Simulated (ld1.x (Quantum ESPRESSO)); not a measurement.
# How the rcutus of the s waves shapes an ultrasoft potential for Fr

Aim: generate and test one potential in full, then change the rcutus of the s waves and see what happens to hardness, ghosts and transferability.

Method: ld1.x (Quantum ESPRESSO) 7.5, PBE, fully relativistic.

4 further runs of the same task are left out: 3 that didn't finish, 1 set aside as unsound or not needed.

## Step 1: Starting point

Typed settings, in words:

```
element                 : francium (Fr, Z = 87)
type                    : ultrasoft
frozen core             : [Xe] 4f14 5d10
valence charge          : 9
reference configuration : 6s2 6p6 7s1 7p0
partial waves           : 6s (bound): rcut 2.60, rcutus 2.85 bohr; 7s (bound): rcut 2.60, rcutus 2.85 bohr; 6p (bound): rcut 3.90, rcutus 4.10 bohr; 7p (bound, empty): rcut 3.90, rcutus 4.10 bohr; 6d channel at 0.1 Ry: rcut 2.60, rcutus 3.45 bohr; 5f channel at 0.05 Ry: rcut 2.45, rcutus 3.25 bohr; 5f channel at 1 Ry: rcut 2.45, rcutus 3.25 bohr
local potential         : all-electron potential smoothed inside 2.65 bohr (lloc = -2)
core correction         : Bessel-smoothed model core inside 2.35 bohr
augmentation charge     : PSQ, inside the norm-conserving radii
```

## Step 2: The first potential

File Fr.in:

```
 &input
   title='Fr', zed=87., rel=2, dft='PBE', iswitch=3,
   config='[Rn] 5f-2 6d-2 7s1 7p0', rel_dist='average',
   nld=7, rlderiv=4.45, eminld=-4.0, emaxld=5.0, deld=0.02
 /
 &inputp
   pseudotype=3, tm=.true., lloc=-2, rcloc=2.65,
   nlcc=.true., new_core_ps=.true., rcore=2.35,
   which_augfun='PSQ', rmatch_augfun_nc=.true.,
   file_pseudopw='Fr.UPF', file_wfcaegen='ae.wfc', file_wfcncgen='nc.wfc', file_beta='beta', file_chi='chi', file_wfcusgen='us.wfc'
 /
7
6S  1  0   2.00   0.00  2.60  2.85  0.0
7S  2  0   1.00   0.00  2.60  2.85  0.0
6P  2  1   6.00   0.00  3.90  4.10  0.0
7P  3  1   0.00   0.00  3.90  4.10  0.0
6D  3  2  -2.00   0.10  2.60  3.45  0.0
5F  4  3  -2.00   0.05  2.45  3.25  0.0
5F  4  3  -2.00   1.00  2.45  3.25  0.0
 &test
   configts(1)='6s2 6p6 7s1 7p0'
 /
```

Run with:

```
$ ld1.x < Fr.in > Fr.out
```

What the program wrote to Fr.out (without the banner and most projector matrices):

```text
     Program LD1 v.7.5

     !!!!!!!!!!!!!!!!!!! WARNING !!!!!!!!!!!!!!!!!!!!!!!
     Message from routine ld1_readin:
     US requires at least two energies per channel 6D
     !!!!!!!!!!!!!!!!!!!!!!!!!!!!!!!!!!!!!!!!!!!!!!!!!!!

     !!!!!!!!!!!!!!!!!!! WARNING !!!!!!!!!!!!!!!!!!!!!!!
     Message from routine ld1_readin:
     US requires at least two energies per channel 6D
     !!!!!!!!!!!!!!!!!!!!!!!!!!!!!!!!!!!!!!!!!!!!!!!!!!!
 classical turning point too close to mesh           7           0          -1
 classical turning point too close to mesh           7           1           1
 classical turning point too close to mesh           7           1          -2
     --------------------------- All-electron run ----------------------------

     Fr
     dirac relativistic calculation

     atomic number is 87.00
     dft =PBE   lsd =0 sic =0 latt =0  beta=0.20 tr2=1.0E-14
     Exchange-correlation= PBE
                           (   1   4   3   4   0   0   0)
     mesh =1287 r(mesh) = 100.39294 a.u. xmin = -7.00 dx = 0.01250
     1 Ry =  13.60569312 eV, c = 137.03599908

     n l j   nl                  e(Ry)          e(Ha)          e(eV)
     Spin orbit split results
     1 0 0.5 1S 1( 2.00)     -7438.9041     -3719.4521   -101211.4470
     2 0 0.5 2S 1( 2.00)     -1359.4179      -679.7090    -18495.8229
     2 1 0.5 2P 1( 2.00)     -1308.0922      -654.0461    -17797.5005
     2 1 1.5 2P 1( 4.00)     -1094.1935      -547.0968    -14887.2612
     3 0 0.5 3S 1( 2.00)      -335.2444      -167.6222     -4561.2322
     3 1 0.5 3P 1( 2.00)      -312.0323      -156.0161     -4245.4156
     3 1 1.5 3P 1( 4.00)      -263.4942      -131.7471     -3585.0209
     4 0 0.5 4S 1( 2.00)       -81.0860       -40.5430     -1103.2315
     4 1 0.5 4P 1( 2.00)       -70.8287       -35.4144      -963.6737
     4 1 1.5 4P 1( 4.00)       -58.5504       -29.2752      -796.6182
     3 2 1.5 3D 1( 4.00)      -226.1218      -113.0609     -3076.5438
     3 2 2.5 3D 1( 6.00)      -216.0126      -108.0063     -2939.0018
     5 0 0.5 5S 1( 2.00)       -16.2242        -8.1121      -220.7420
     5 1 0.5 5P 1( 2.00)       -12.4640        -6.2320      -169.5809
     5 1 1.5 5P 1( 4.00)        -9.8347        -4.9174      -133.8085
     4 2 1.5 4D 1( 4.00)       -42.0382       -21.0191      -571.9592
     4 2 2.5 4D 1( 6.00)       -39.7550       -19.8775      -540.8942
     6 0 0.5 6S 1( 2.00)        -2.0766        -1.0383       -28.2535
     5 2 1.5 5D 1( 4.00)        -4.4245        -2.2122       -60.1983
     5 2 2.5 5D 1( 6.00)        -4.0598        -2.0299       -55.2366
     4 3 2.5 4F 1( 6.00)       -18.1715        -9.0857      -247.2354
     4 3 3.5 4F 1( 8.00)       -17.6116        -8.8058      -239.6174
     6 1 0.5 6P 1( 2.00)        -1.1431        -0.5715       -15.5522
     6 1 1.5 6P 1( 4.00)        -0.8087        -0.4043       -11.0027
     7 0 0.5 7S 1( 1.00)        -0.1596        -0.0798        -2.1717
     7 1 0.5 7P 1( 0.00)        -0.0557        -0.0278        -0.7577
     7 1 1.5 7P 1( 0.00)        -0.0409        -0.0205        -0.5571
     Averaged results
     1 0     1S 1( 2.00)     -7438.9041     -3719.4521   -101211.4470
     2 0     2S 1( 2.00)     -1359.4179      -679.7090    -18495.8229
     2 1     2P 1( 6.00)     -1165.4931      -582.7465    -15857.3410
     3 0     3S 1( 2.00)      -335.2444      -167.6222     -4561.2322
     3 1     3P 1( 6.00)      -279.6735      -139.8368     -3805.1524
     4 0     4S 1( 2.00)       -81.0860       -40.5430     -1103.2315
     4 1     4P 1( 6.00)       -62.6431       -31.3216      -852.3034
     3 2     3D 1(10.00)      -220.0563      -110.0282     -2994.0186
     5 0     5S 1( 2.00)       -16.2242        -8.1121      -220.7420
     5 1     5P 1( 6.00)       -10.7112        -5.3556      -145.7326
     4 2     4D 1(10.00)       -40.6683       -20.3341      -553.3202
     6 0     6S 1( 2.00)        -2.0766        -1.0383       -28.2535
     5 2     5D 1(10.00)        -4.2057        -2.1028       -57.2213
     4 3     4F 1(14.00)       -17.8515        -8.9258      -242.8823
     6 1     6P 1( 6.00)        -0.9201        -0.4601       -12.5192
     7 0     7S 1( 1.00)        -0.1596        -0.0798        -2.1717
     7 1     7P 1( 0.00)        -0.0459        -0.0229        -0.6240

     final scf error:  7.6E-15 reached in  36 iterations

     Etot =  -48657.522676 Ry,  -24328.761338 Ha, -662019.321649 eV

     Ekin =   58061.686469 Ry,   29030.843234 Ha,  789969.488297 eV
     Encl = -124296.334163 Ry,  -62148.167082 Ha,-1691137.778936 eV
     Eh   =   18443.157762 Ry,    9221.578881 Ha,  250931.944728 eV
     Exc  =    -866.032743 Ry,    -433.016372 Ha,  -11782.975737 eV

     normalization and overlap integrals

     s(1S/1S) =  1.000000  <r> =   0.0148  <r2> =    0.0003  r(max) =   0.0090
     s(2S/2S) =  1.000000  <r> =   0.0614  <r2> =    0.0045  r(max) =   0.0528
     s(2P/2P) =  1.000000  <r> =   0.0501  <r2> =    0.0032  r(max) =   0.0386
     s(2P/2P) =  1.000000  <r> =   0.0597  <r2> =    0.0043  r(max) =   0.0466
     s(3S/3S) =  1.000000  <r> =   0.1598  <r2> =    0.0294  r(max) =   0.1491
     s(3P/3P) =  1.000000  <r> =   0.1506  <r2> =    0.0265  r(max) =   0.1383
     s(3P/3P) =  1.000000  <r> =   0.1679  <r2> =    0.0328  r(max) =   0.1548
     s(4S/4S) =  1.000000  <r> =   0.3499  <r2> =    0.1383  r(max) =   0.3317
     s(4P/4P) =  1.000000  <r> =   0.3495  <r2> =    0.1392  r(max) =   0.3276
     s(4P/4P) =  1.000000  <r> =   0.3849  <r2> =    0.1684  r(max) =   0.3621
     s(3D/3D) =  1.000000  <r> =   0.1453  <r2> =    0.0248  r(max) =   0.1205
     s(3D/3D) =  1.000000  <r> =   0.1505  <r2> =    0.0264  r(max) =   0.1236
     s(5S/5S) =  1.000000  <r> =   0.7505  <r2> =    0.6301  r(max) =   0.7023
     s(5P/5P) =  1.000000  <r> =   0.7893  <r2> =    0.7004  r(max) =   0.7291
     s(5P/5P) =  1.000000  <r> =   0.8720  <r2> =    0.8546  r(max) =   0.8058
     s(4D/4D) =  1.000000  <r> =   0.3850  <r2> =    0.1710  r(max) =   0.3531
     s(4D/4D) =  1.000000  <r> =   0.3960  <r2> =    0.1807  r(max) =   0.3621
     s(6S/6S) =  1.000000  <r> =   1.7665  <r2> =    3.5008  r(max) =   1.5826
     s(5D/5D) =  1.000000  <r> =   1.0167  <r2> =    1.1806  r(max) =   0.8906
     s(5D/5D) =  1.000000  <r> =   1.0496  <r2> =    1.2587  r(max) =   0.9246
     s(4F/4F) =  1.000000  <r> =   0.3945  <r2> =    0.1839  r(max) =   0.3116
     s(4F/4F) =  1.000000  <r> =   0.4002  <r2> =    0.1892  r(max) =   0.3156
     s(6P/6P) =  1.000000  <r> =   2.0557  <r2> =    4.7907  r(max) =   1.7711
     s(6P/6P) =  1.000000  <r> =   2.3531  <r2> =    6.3010  r(max) =   2.0069
     s(7S/7S) =  1.000000  <r> =   5.5192  <r2> =   34.7706  r(max) =   4.5795
     s(7P/7P) =  1.000000  <r> =   7.8245  <r2> =   70.4258  r(max) =   6.4179
     s(7P/7P) =  1.000000  <r> =   8.8390  <r2> =   89.5981  r(max) =   7.2724

     ------------------------ End of All-electron run ------------------------

     --------------------- Generating US pseudopotential ---------------------

      Generating local potential from pseudized AE potential:
      Matching radius rcloc =   2.6500
      Enforcing V''(0)=0 (lloc=-2)

      Local pseudo, rcloc= 2.675 Estimated cut-off energy=     4.47 Ry

      Computing core charge for nlcc:

       r > 2.36 : true rho core
      Core charge pseudized with two Bessel functions
      Integrated core pseudo-charge :   2.88

     Fully relativistic calculation: |psi|^2

     Wfc 6S LC norm =  0.99980836 SC norm =  0.00019164 missing  0.00000000

     Wfc 7S LC norm =  0.99998255 SC norm =  0.00001655 missing  0.00000090

     Wfc 6P LC norm =  0.99986044 SC norm =  0.00013954 missing  0.00000002

     Wfc 6P LC norm =  0.99989417 SC norm =  0.00010570 missing  0.00000013

     Wfc 7P LC norm =  0.99999236 SC norm =  0.00000742 missing  0.00000022

     Wfc 7P LC norm =  0.99999393 SC norm =  0.00000509 missing  0.00000098
      Wfc-us  6S rcutus= 2.884  Estimated cut-off energy=     6.68 Ry
      Wfc-us  7S rcutus= 2.884  Estimated cut-off energy=    13.44 Ry
      Wfc-us  6P rcutus= 4.092  Estimated cut-off energy=     5.31 Ry
      Wfc-us  6P rcutus= 4.092  Estimated cut-off energy=     5.16 Ry
      Wfc-us  7P rcutus= 4.092  Estimated cut-off energy=     9.93 Ry
      Wfc-us  7P rcutus= 4.092  Estimated cut-off energy=     9.66 Ry
      Wfc-us  6D rcutus= 3.435  Estimated cut-off energy=     9.51 Ry
      Wfc-us  6D rcutus= 3.435  Estimated cut-off energy=     9.44 Ry
      Wfc-us  5F rcutus= 3.268  Estimated cut-off energy=    13.42 Ry
      Wfc-us  5F rcutus= 3.268  Estimated cut-off energy=    13.42 Ry
      Wfc-us  5F rcutus= 3.268  Estimated cut-off energy=    20.42 Ry
      Wfc-us  5F rcutus= 3.268  Estimated cut-off energy=    19.52 Ry

      Problem with multipole  9  3: 10  3 l3=  6      0.0000100
      Problem with multipole 10  3: 10  3 l3=  6      0.0000104

     Q pseudized with Bessel functions
     Expected ecutrho=     102.3461 due to l1=  2   l2=  3

     ------------------- End of pseudopotential generation -------------------

 classical turning point too close to mesh           7           0          -1
 classical turning point too close to mesh           7           1           1
 classical turning point too close to mesh           7           1          -2
     [... the all-electron block is printed once more ...]


     Computing logarithmic derivative in   4.43870
     Computing logarithmic derivative in   4.43870
     Computing the partial wave expansion
     R is outside the sphere for l=    0 j= 0.50
     R is outside the sphere for l=    0 j= 0.50
     R is outside the sphere for l=    1 j= 0.50
     R is outside the sphere for l=    1 j= 0.50
     R is outside the sphere for l=    1 j= 1.50
     R is outside the sphere for l=    1 j= 1.50
     R is outside the sphere for l=    2 j= 1.50
     R is outside the sphere for l=    2 j= 2.50
     R is outside the sphere for l=    3 j= 2.50
     R is outside the sphere for l=    3 j= 2.50
     R is outside the sphere for l=    3 j= 3.50
     R is outside the sphere for l=    3 j= 3.50

     ---------------------- Testing the pseudopotential ----------------------

     Fr
     dirac relativistic calculation

     atomic number is 87.00   valence charge is  9.00
     dft =PBE   lsd =0 sic =0 latt =0  beta=0.20 tr2=1.0E-14
     mesh =1287 r(mesh) = 100.39294 xmin = -7.00 dx = 0.01250

     n l  j  nl             e AE (Ry)       e PS (Ry)    De AE-PS (Ry)
     1 0 0.5 6S   1( 2.00)       -2.07659       -2.07659       -0.00000
     2 1 0.5 6P   1( 2.00)       -1.14307       -1.14307        0.00000
     2 1 1.5 6P   1( 4.00)       -0.80869       -0.80869        0.00000
     2 0 0.5 7S   1( 1.00)       -0.15962       -0.15962       -0.00000
     3 1 0.5 7P   1( 0.00)       -0.05569       -0.05569       -0.00000
     3 1 1.5 7P   1( 0.00)       -0.04095       -0.04095       -0.00000

     eps = 6.8E-16  iter =  4

     Etot =  -48657.522676 Ry,  -24328.761338 Ha, -662019.321649 eV
     Etotps =   -42.825017 Ry,     -21.412508 Ha,    -582.664038 eV

     Ekin =       6.710135 Ry,       3.355068 Ha,      91.296040 eV
     Encl =     -73.273048 Ry,     -36.636524 Ha,    -996.930608 eV
     Ehrt =      31.833849 Ry,      15.916924 Ha,     433.121580 eV
     Ecxc =      -9.704864 Ry,      -4.852432 Ha,    -132.041402 eV
     (Ecc =      -2.432707 Ry,      -1.216353 Ha,     -33.098662 eV)
     Epseu=       1.608911 Ry,       0.804456 Ha,      21.890352 eV

     ---------------------- End of pseudopotential test ----------------------
```

Wall time 2.5 s (1 thread, shared host). (Generation and the later configuration tests together.)

## Step 3: Configuration tests

File Fr.test.in:

```
 &input
   title='Fr', zed=87., rel=2, dft='PBE', iswitch=2,
   config='[Rn] 5f-2 6d-2 7s1 7p0', rel_dist='average'
 /
 &test
   file_pseudo='Fr.UPF', nconf=6,
   configts(1)='6s2 6p6 7s1 7p0',
   configts(2)='6s2 6p6 7s0 7p0',
   configts(3)='6s2 6p6 7s0.5 7p0',
   configts(4)='6s2 6p6 7s0 7p1',
   configts(5)='6s1 6p6 7s1 7p0',
   configts(6)='6s2 6p5 7s1 7p0'
 /
```

Run with:

```
$ ld1.x < Fr.test.in > Fr.test.out
```

Fr.test.out, the pseudopotential blocks, each with the warnings that came before it:

```text
     ---------------------- Testing the pseudopotential ----------------------

     Fr
     dirac relativistic calculation

     atomic number is 87.00   valence charge is  9.00
     dft =PBE   lsd =0 sic =0 latt =0  beta=0.20 tr2=1.0E-14
     mesh =1287 r(mesh) = 100.39294 xmin = -7.00 dx = 0.01250

     n l  j  nl             e AE (Ry)       e PS (Ry)    De AE-PS (Ry)
     1 0 0.5 6S   1( 2.00)       -2.07659       -2.07659       -0.00000
     2 1 0.5 6P   1( 2.00)       -1.14307       -1.14307        0.00000
     2 1 1.5 6P   1( 4.00)       -0.80869       -0.80869        0.00000
     2 0 0.5 7S   1( 1.00)       -0.15962       -0.15962       -0.00000
     3 1 0.5 7P   1( 0.00)       -0.05569       -0.05569       -0.00000
     3 1 1.5 7P   1( 0.00)       -0.04095       -0.04095       -0.00000

     eps = 6.9E-16  iter =  4

     Etot =  -48657.522676 Ry,  -24328.761338 Ha, -662019.321649 eV
     Etotps =   -42.825017 Ry,     -21.412508 Ha,    -582.664038 eV

     Ekin =       6.710135 Ry,       3.355068 Ha,      91.296040 eV
     Encl =     -73.273048 Ry,     -36.636524 Ha,    -996.930608 eV
     Ehrt =      31.833849 Ry,      15.916924 Ha,     433.121580 eV
     Ecxc =      -9.704864 Ry,      -4.852432 Ha,    -132.041402 eV
     (Ecc =      -2.432707 Ry,      -1.216353 Ha,     -33.098662 eV)
     Epseu=       1.608911 Ry,       0.804456 Ha,      21.890352 eV

     ---------------------- End of pseudopotential test ----------------------

     BEWARE! Errors in PS-KS equations
     Warning: n=1, l=0 expected 0 nodes, found 1
     Warning: n=2, l=0 expected 1 nodes, found 3
     Warning: n=2, l=1 expected 0 nodes, found 1
     ---------------------- Testing the pseudopotential ----------------------

     Fr
     [...]
     n l  j  nl             e AE (Ry)       e PS (Ry)    De AE-PS (Ry)
     1 0 0.5 6S   1( 2.00)       -2.46387       -2.14780       -0.31607  !
     2 1 0.5 6P   1( 2.00)       -1.52765       -1.82578        0.29813  !
     2 1 1.5 6P   1( 4.00)       -1.18871       -0.48568       -0.70303  !
     2 0 0.5 7S   1( 0.00)       -0.43681       -0.43681        0.00000
     3 1 0.5 7P   1( 0.00)       -0.27460       -0.27460        0.00000
     3 1 1.5 7P   1( 0.00)       -0.23679       -0.23679        0.00000

     eps = 2.4E-15  iter = 25

     Etot =  -48657.226211 Ry,  -24328.613105 Ha, -662015.288039 eV
     Etotps =   -12.322584 Ry,      -6.161292 Ha,    -167.657290 eV
     dEtot_ae =       0.296465 Ry
     dEtot_ps =      30.502433 Ry,   Delta E=     -30.205968 Ry

     [...]
     ---------------------- End of pseudopotential test ----------------------

     ---------------------- Testing the pseudopotential ----------------------

     Fr
     [...]
     n l  j  nl             e AE (Ry)       e PS (Ry)    De AE-PS (Ry)
     1 0 0.5 6S   1( 2.00)       -2.25851       -2.26166        0.00315
     2 1 0.5 6P   1( 2.00)       -1.32405       -1.32676        0.00271
     2 1 1.5 6P   1( 4.00)       -0.98797       -0.99014        0.00218
     2 0 0.5 7S   1( 0.50)       -0.29428       -0.29475        0.00047
     3 1 0.5 7P   1( 0.00)       -0.16533       -0.16716        0.00183
     3 1 1.5 7P   1( 0.00)       -0.14162       -0.14096       -0.00066

     eps = 3.0E-16  iter = 11

     Etot =  -48657.409917 Ry,  -24328.704959 Ha, -662017.787495 eV
     Etotps =   -42.712174 Ry,     -21.356087 Ha,    -581.128734 eV
     dEtot_ae =       0.112758 Ry
     dEtot_ps =       0.112843 Ry,   Delta E=      -0.000084 Ry

     [...]
     ---------------------- End of pseudopotential test ----------------------
```

4 tests gave no usable energy difference (6s2 6p6 7s0 7p0; 6s2 6p6 7s0 7p1; 6s1 6p6 7s1 7p0; 6s2 6p5 7s1 7p0); the test run stopped with "negative rho".

The tests as a table, with energies relative to 6s2 6p6 7s1 7p0.

| valence configuration | charge | ΔE all-electron (eV) | error AE − PS (meV) |
| --- | --- | --- | --- |
| 6s2 6p6 7s0.5 7p0 | +0.5 | 1.534 | -1.1 |

## Step 4: Logarithmic derivatives

Taken from the files of the generation run. The phase is arctan(r·u′/u) with u = r·R, unwrapped, with energies in Ry. A pole is an energy at which the radial function vanishes at the test radius. The pseudo phase is shifted by a multiple of π to meet the all-electron one at the reference energy. Levels narrower than the energy grid can be missing from the poles. Left out: p1/2, p3/2, where the overlap operator is not positive , so their phases aren't trusted. The last column is the largest difference on the grid between −1 and +1 Ry.

```tsv
channel	radius (bohr)	reference (Ry)	poles AE	poles PS	window around the reference with phases within 0.05 rad (Ry)	largest difference near zero (rad)
s	4.44	-0.16	-2.06, 0.77, 4.16	-2.06, 0.74, 2.80	below 1.4	0.008
d3/2	4.44	0.10	0.44, 2.94	0.44, 2.73	below 1.2	0.007
d5/2	4.44	0.10	0.49, 3.03	0.49, 2.74	below 1.2	0.008
f5/2	4.44	0.05	0.70, 2.25	0.70, 2.26	below 3.2	0.000
f7/2	4.44	0.05	0.72, 2.28	0.72, 2.30	below 3.4	0.001
```

Phases (rad) along the scan:

| E (Ry) | d5/2 AE | d5/2 PS | s AE | s PS |
| --- | --- | --- | --- | --- |
| -4.00 | 1.458 | 1.458 | 1.452 | 1.452 |
| -3.52 | 1.450 | 1.450 | 1.443 | 1.443 |
| -3.04 | 1.441 | 1.441 | 1.431 | 1.431 |
| -2.56 | 1.429 | 1.429 | 1.415 | 1.415 |
| -2.08 | 1.413 | 1.413 | -1.031 | -1.031 |
| -1.60 | 1.389 | 1.389 | -1.769 | -1.769 |
| -1.12 | 1.351 | 1.351 | -1.826 | -1.827 |
| -0.64 | 1.269 | 1.269 | -1.968 | -1.968 |
| -0.16 | 0.869 | 0.868 | -2.973 | -2.973 |
| 0.32 | -1.432 | -1.433 | -4.520 | -4.522 |
| 0.80 | -1.710 | -1.718 | -4.720 | -4.728 |
| 1.28 | -2.047 | -2.143 | -4.827 | -4.857 |
| 1.76 | -4.103 | -4.298 | -4.990 | -5.314 |
| 2.24 | -4.561 | -4.612 | -6.021 | -7.631 |
| 2.72 | -4.670 | -4.709 | -7.557 | -7.835 |
| 3.20 | -4.732 | -4.783 | -7.740 | -7.942 |
| 3.68 | -4.790 | -4.900 | -7.810 | -8.187 |
| 4.16 | -4.882 | -5.701 | -7.854 | -10.482 |
| 4.64 | -5.242 | -7.601 | -7.891 | -10.853 |

## Step 5: Cutoff and ghost test in a Bessel basis

A separate test, outside the generator: the pseudo-atom's Hamiltonian at the reference potential is diagonalised in spherical Bessel functions j_l(qr) that vanish at 20 bohr, with q² up to the cutoff.

No cutoffs are read. The overlap operator is not positive in p1/2, p3/2 (lowest eigenvalue -5.623), so the test is not defined there. The ghost test is not conclusive.

(Continued in part 2 of 2.)
